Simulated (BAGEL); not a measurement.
# BSiNH5Cl (SMILES BN[SiH2]Cl) at HF/STO-3G (density fitting with qzvpp-jkfit)

What is the vertical ionisation energy of BSiNH5Cl at HF/STO-3G (density fitting with qzvpp-jkfit)? 

The results are computed with BAGEL 1.2.2.

2 further runs of the same task are left out: 2 that didn't finish.

## Step 1: The molecule

The species is BSiNH5Cl (9 atoms), meant as a singlet with charge 0. SMILES: `BN[SiH2]Cl`. The coordinates come from a PBE0-D4/def2-TZVP relaxation. This is one conformer, not always the lowest.

Bond lengths: B1–N2 1.403 Å, N2–Si3 1.730 Å, Si3–Cl4 2.055 Å, B1–H5 1.197 Å, B1–H6 1.196 Å, N2–H7 1.011 Å, Si3–H8 1.480 Å, Si3–H9 1.475 Å. Some angles: B1–N2–Si3 125.7°, N2–Si3–Cl4 111.1°, B1–N2–H7 117.2°, Si3–N2–H7 117.1°, N2–B1–H5 118.7°, N2–B1–H6 119.6°, N2–Si3–H8 110.0°, N2–Si3–H9 108.1°, Cl4–Si3–H8 106.1°, Cl4–Si3–H9 108.6°.

## Step 2: The energy at HF/STO-3G (density fitting with qzvpp-jkfit)

File calc.json:

```json
{ "bagel" : [

{
  "title" : "molecule",
  "basis" : "sto-3g",
  "df_basis" : "qzvpp-jkfit",
  "angstrom" : true,
  "geometry" : [
    { "atom" : "B", "xyz" : [   -0.106000,    1.571500,    0.033600 ] },
    { "atom" : "N", "xyz" : [   -0.041100,    0.289600,    0.599200 ] },
    { "atom" : "Si", "xyz" : [   -0.027500,   -1.200400,   -0.279200 ] },
    { "atom" : "Cl", "xyz" : [    1.841100,   -2.056000,   -0.253400 ] },
    { "atom" : "H", "xyz" : [   -0.168500,    1.672300,   -1.157500 ] },
    { "atom" : "H", "xyz" : [   -0.103900,    2.533000,    0.745600 ] },
    { "atom" : "H", "xyz" : [    0.022500,    0.231000,    1.606700 ] },
    { "atom" : "H", "xyz" : [   -0.934100,   -2.175700,    0.366100 ] },
    { "atom" : "H", "xyz" : [   -0.393800,   -0.911700,   -1.678200 ] }
  ]
},
{ "title" : "hf" },
{ "title" : "print", "file" : "orbitals.molden", "orbitals" : true }

]}
```

On the command line:

```console
$ BAGEL_NUM_THREADS=1 BAGEL calc.json > calc.out
```

Output:

```text
* using 1 threads per process

  ===============================================================
  ===============================================================

  *** Geometry ***

  { "atom" : "B", "xyz" : [     -0.200311,      2.969705,      0.063495 ] },
  { "atom" : "N", "xyz" : [     -0.077668,      0.547265,      1.132324 ] },
  { "atom" : "Si", "xyz" : [     -0.051967,     -2.268427,     -0.527612 ] },
  { "atom" : "Cl", "xyz" : [      3.479175,     -3.885277,     -0.478857 ] },
  { "atom" : "H", "xyz" : [     -0.318419,      3.160189,     -2.187358 ] },
  { "atom" : "H", "xyz" : [     -0.196343,      4.786676,      1.408980 ] },
  { "atom" : "H", "xyz" : [      0.042519,      0.436527,      3.036223 ] },
  { "atom" : "H", "xyz" : [     -1.765193,     -4.111477,      0.691829 ] },
  { "atom" : "H", "xyz" : [     -0.744174,     -1.722863,     -3.171338 ] },

  Number of auxiliary basis functions:      498

  Since a DF basis is specified, we compute 2- and 3-index integrals:
    o Being stored without compression. Storage requirement is 0.004 GB

  Number of basis functions:       33
  Number of electrons      :       48

    * METHOD: MOLECULE                             0.18

  *** RHF ***

  === Nuclear Repulsion ===
   197.8439525788

      * DIIS with orbital gradients will be used.

  === RHF iteration (sto-3g) ===
      0       -821.27391619          0.01008034           0.02
      1       -821.32753760          0.00226963           0.02
      2       -821.32987344          0.00075189           0.02
      3       -821.33012144          0.00016310           0.02
      4       -821.33013381          0.00002953           0.02
      5       -821.33013449          0.00000843           0.02
      6       -821.33013454          0.00000140           0.02
      7       -821.33013454          0.00000022           0.02
      8       -821.33013454          0.00000003           0.02
      9       -821.33013454          0.00000001           0.02
    * SCF iteration converged.

    * Permanent dipole moment:
           (    0.981098,     0.029130,    -0.274015) a.u.

    * METHOD: HF                                   0.32

    * METHOD: PRINT                                0.00

  ===============================================================
```

It took 0.66 s on 1 thread of Arm Neoverse V1, shared host.

## Step 3: The doublet cation at the same level

File job.json:

```json
{ "bagel": [

{
  "title": "molecule",
  "basis": "sto-3g",
  "df_basis": "qzvpp-jkfit",
  "angstrom": "true",
  "geometry": [
    { "atom": "B", "xyz": [      -0.106000,       1.571500,       0.033600 ] },
    { "atom": "N", "xyz": [      -0.041100,       0.289600,       0.599200 ] },
    { "atom": "Si", "xyz": [      -0.027500,      -1.200400,      -0.279200 ] },
    { "atom": "Cl", "xyz": [       1.841100,      -2.056000,      -0.253400 ] },
    { "atom": "H", "xyz": [      -0.168500,       1.672300,      -1.157500 ] },
    { "atom": "H", "xyz": [      -0.103900,       2.533000,       0.745600 ] },
    { "atom": "H", "xyz": [       0.022500,       0.231000,       1.606700 ] },
    { "atom": "H", "xyz": [      -0.934100,      -2.175700,       0.366100 ] },
    { "atom": "H", "xyz": [      -0.393800,      -0.911700,      -1.678200 ] }
  ]
},

{
  "title": "uhf",
  "charge": 1,
  "nopen": 1
},

{
  "title": "print",
  "file": "orbitals.molden",
  "orbitals": "true"
}

]}
```

On the command line:

```console
$ BAGEL_NUM_THREADS=1 BAGEL job.json > job.out
```

Output:

```text
* using 1 threads per process

  ===============================================================
  ===============================================================

  *** Geometry ***

  { "atom" : "B", "xyz" : [     -0.200311,      2.969705,      0.063495 ] },
  { "atom" : "N", "xyz" : [     -0.077668,      0.547265,      1.132324 ] },
  { "atom" : "Si", "xyz" : [     -0.051967,     -2.268427,     -0.527612 ] },
  { "atom" : "Cl", "xyz" : [      3.479175,     -3.885277,     -0.478857 ] },
  { "atom" : "H", "xyz" : [     -0.318419,      3.160189,     -2.187358 ] },
  { "atom" : "H", "xyz" : [     -0.196343,      4.786676,      1.408980 ] },
  { "atom" : "H", "xyz" : [      0.042519,      0.436527,      3.036223 ] },
  { "atom" : "H", "xyz" : [     -1.765193,     -4.111477,      0.691829 ] },
  { "atom" : "H", "xyz" : [     -0.744174,     -1.722863,     -3.171338 ] },

  Number of auxiliary basis functions:      498

  Since a DF basis is specified, we compute 2- and 3-index integrals:
    o Being stored without compression. Storage requirement is 0.004 GB

  Number of basis functions:       33
  Number of electrons      :       48

    * METHOD: MOLECULE                             0.18

  *** Open-shell HF ***

  === Nuclear Repulsion ===
   197.8439525788

      * DIIS with orbital gradients will be used.

  === UHF iteration (sto-3g) ===
      0       -820.89954623          0.03059218           0.04
      1       -821.02310192          0.00910738           0.04
      2       -821.03497261          0.00343038           0.04
      3       -821.03704347          0.00138275           0.04
      4       -821.03799591          0.00051595           0.04
      5       -821.03815952          0.00029786           0.04
      6       -821.03822269          0.00015591           0.04
      7       -821.03824149          0.00004381           0.04
      8       -821.03824327          0.00002027           0.05
      9       -821.03824394          0.00000709           0.04
     10       -821.03824401          0.00000299           0.04
     11       -821.03824402          0.00000118           0.04
     12       -821.03824402          0.00000046           0.04
     13       -821.03824402          0.00000021           0.04
     14       -821.03824402          0.00000013           0.04
     15       -821.03824402          0.00000007           0.04
     16       -821.03824402          0.00000003           0.04
     17       -821.03824402          0.00000002           0.04
     18       -821.03824402          0.00000001           0.04
    * SCF iteration converged.

    * S^2 (UHF) is 0.7596

    * Permanent dipole moment:
           (    1.905476,    -1.975718,    -1.012161) a.u.

    * METHOD: UHF                                  0.94

    * METHOD: PRINT                                0.00

  ===============================================================
```

Run time: 1.3 s. Hardware: 1 thread of Arm Neoverse V1, shared host.

## Step 4: Summary of results

At HF/STO-3G (density fitting with qzvpp-jkfit):

| quantity | value |
| --- | --- |
| singlet BSiNH5Cl: total energy | -821.33013 Eh |
| singlet BSiNH5Cl: dipole moment | 2.59 D |
| singlet BSiNH5Cl: HOMO energy | -10.07 eV |
| singlet BSiNH5Cl: LUMO energy | 8.16 eV |
| singlet BSiNH5Cl: HOMO–LUMO gap | 18.23 eV |
| doublet cation: total energy | -821.03824 Eh |
| doublet cation: ⟨S²⟩ | 0.760 |
| vertical ionisation energy (to the doublet cation) | 7.943 eV |

**Reading.** The vertical ionisation energy comes to 7.94 eV (183 kcal/mol). The negative HOMO energy of the first species, 10.07 eV, lies 2.13 eV above that difference. In a minimal basis such a difference can be off by several eV, whatever the method.
